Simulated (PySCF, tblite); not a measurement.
# C₃H₉ClGeSi₂: geometry, infrared bands and NMR shifts

Wanted: the infrared bands and NMR shifts of C₃H₉ClGeSi₂ (`ClC1=C[SiH2][GeH2][CH2][SiH2]1`), by calculation.

Programs: tblite 0.8.0 and PySCF 2.14.0, with density-fitted response routines of our own. Each step states its level of theory. These are calculated values for one molecule in the gas phase, unless marked as measured. Atoms are numbered from 0 throughout.

**1. The starting structure**

16 atoms, charge 0, multiplicity 1; geometry from: force field or distance geometry start.

Bonds of the start (Å): Cl0–C1 1.76, C1–C2 1.34, C2–Si3 1.86, Si3–Ge4 2.33, Ge4–C5 1.95, C5–Si6 1.86, Si6–C1 1.86, C2–H7 1.07, Si3–H8 1.49, Si3–H9 1.46, Ge4–H10 1.55, Ge4–H11 1.54, C5–H12 1.11, C5–H13 1.10, Si6–H14 1.49, Si6–H15 1.47.

**2. Optimising the geometry with GFN2-xTB**

What the job is given:

```
{"job": {"kind": "relax", "xc": "GFN2-xTB", "basis": "xTB"}, "charge": 0, "multiplicity": 1}
Cl     0.223600    -3.386500    -0.735100
C      0.406900    -1.712300    -0.228300
C      1.475000    -1.003400    -0.614400
Si     1.644900     0.761800    -0.066200
Ge    -0.429800     1.815400    -0.216800
C     -1.712300     0.353100    -0.119300
Si    -0.885200    -0.977000     0.893000
H      2.179000    -1.485600    -1.255300
H      2.100900     0.706000     1.352000
H      2.612200     1.409500    -0.943000
H     -0.556100     2.495500    -1.601600
H     -0.645500     2.774100     0.971900
H     -1.813300    -0.047100    -1.150700
H     -2.689600     0.667300     0.270500
H     -0.107000    -0.376200     2.012900
H     -1.811300    -1.985600     1.418800
```

Started as:

```sh
> OMP_NUM_THREADS=1 python probes_run.py task.json out
```

This one command runs all jobs of the session in turn.

**Question.** This job is followed by: GFN2-xTB harmonic vibrations, gas phase; GIAO PBE0/pcSseg-1 NMR shielding, non-relativistic, gas phase. What will the session give for the following? strongest single infrared mode (GFN2-xTB); zero-point energy (GFN2-xTB); 13C shifts against TMS (PBE0/pcSseg-1); 1H shifts against TMS (PBE0/pcSseg-1, means over atoms taken as alike); 35Cl shifts against HCl (PBE0/pcSseg-1); 29Si shifts against TMS (PBE0/pcSseg-1); 73Ge shifts against GeMe4 (PBE0/pcSseg-1); surface potential, least and greatest.

As calculated:

| quantity | value |
| --- | --- |
| strongest single infrared mode (GFN2-xTB) | 1851 cm⁻¹, 482 km/mol |
| zero-point energy (GFN2-xTB) | 60.3 kcal/mol |
| 13C shifts against TMS (PBE0/pcSseg-1) | 161.4, 141.6, -11.1 ppm |
| 1H shifts against TMS (PBE0/pcSseg-1, means over atoms taken as alike) | 7.19, 4.65, 4.40, 3.92, 0.13 ppm |
| 35Cl shifts against HCl (PBE0/pcSseg-1) | 376 ppm |
| 29Si shifts against TMS (PBE0/pcSseg-1) | -43.8, -85.7 ppm |
| 73Ge shifts against GeMe4 (PBE0/pcSseg-1) | -281 ppm |
| surface potential, least and greatest | -0.56 V and 1.16 V |

**Reading.** Relaxing lowered the energy by 0.383 eV in 111 steps; the close pair that moved most is C1–Si6, from 1.862 to 1.902 Å. No mode is imaginary among the 42: a minimum at this level. The strongest single mode, at 1851 cm⁻¹, moves mainly H10. GFN2-xTB is a fitted tight-binding method: band positions and strengths are rough. Its intensities can rank the bands wrongly. The most deshielded hydrogen is H7 (hydrogen on an alkene CH), at 7.19 ppm: olefinic region. At PBE0/pcSseg-1: Shielding is most anisotropic at Cl0 (span 581 ppm, paramagnetic term -571 ppm). By nearest atom (PBE0/pcSseg-1), the HOMO sits on Cl0 33 %; C2 31 % and the LUMO on C1, C2 about 30 % each; H7 7 %. Spin-orbit coupling is left out, which matters for shieldings and couplings at and beside the heavy atoms.

Wall-clock with 16 atoms in the input: PBE0/pcSseg-1 NMR shielding in PySCF, 60 s, on one thread of Arm Neoverse V1. The hosts were shared with other jobs, which can slow a run.
